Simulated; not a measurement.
# GeCl2: the cost of one run

Program: an electronic-structure code. Level of theory: DFT PBE+D3(BJ), scalar-relativistic, plane waves, PAW. These are calculated values, not measurements.

## (1) The starting structure

The structure is hexagonal, space group P6_3/mmc (No. 194). The conventional cell has a = 3.610 Å, b = 3.610 Å, c = 11.397 Å, α = 90.00°, β = 90.00°, γ = 120.00°. Ge (site symmetry -3m) has 6 Cl at 2.49 Å as nearest neighbours. Cl (site symmetry 3m) has 3 Ge at 2.49 Å as nearest neighbours.

As a file:

```
Ge Cl
1.0
     3.61045    0.00000    0.00000
    -1.80523    3.12674    0.00000
     0.00000    0.00000   11.39658
Ge Cl
2 4
Cartesian
  0.0000 0.0000 0.0000
  0.0000 0.0000 5.6983
  1.8052 1.0422 1.3641
  0.0000 2.0845 10.0324
  1.8052 1.0422 4.3341
  0.0000 2.0845 7.0624
```

Recipe of the guess: sheets of the NiO2 type stacked in turn (P6_3/mmc, No. 194). The dimensions are guesses.

## (2) The guess as it stands, on a coarse mesh

The input, input.yaml:

```yaml
crystal:
  lattice:
    - [3.61045004, 0.0, 0.0]
    - [-1.80522502, 3.12674146, 0.0]
    - [0.0, 0.0, 11.39657676]
  atoms:
    - { symbol: Ge, position: [0.0, 0.0, 0.0] }
    - { symbol: Ge, position: [0.0, 0.0, 0.5] }
    - { symbol: Cl, position: [0.66666667, 0.33333333, 0.11969771] }
    - { symbol: Cl, position: [0.33333333, 0.66666667, 0.88030229] }
    - { symbol: Cl, position: [0.66666667, 0.33333333, 0.38030229] }
    - { symbol: Cl, position: [0.33333333, 0.66666667, 0.61969771] }
basis:
  ecutwfc: 420
kpoints:
  mp_grid: { grid: [6, 6, 2] }
hamiltonian:
  xc: pbe
  dispersion: d3bj
scf:
  occupations: { method: gaussian, width: 0.1 }
  lower_state_search: "off"
output:
  forces: true
  stress: true
  eigenvalues: true
```

Launch:

```sh
$ dft run input.yaml --threads 1 --pin off --max-ram 2048MiB --backend cpu --events-out ev --progress --plain --runs-dir out
```

**Question.** How long does this run take on 1 thread of Arm Neoverse V2, shared host, and how much memory does it need?

About 2.9 s, with a peak of 0.36 GiB.
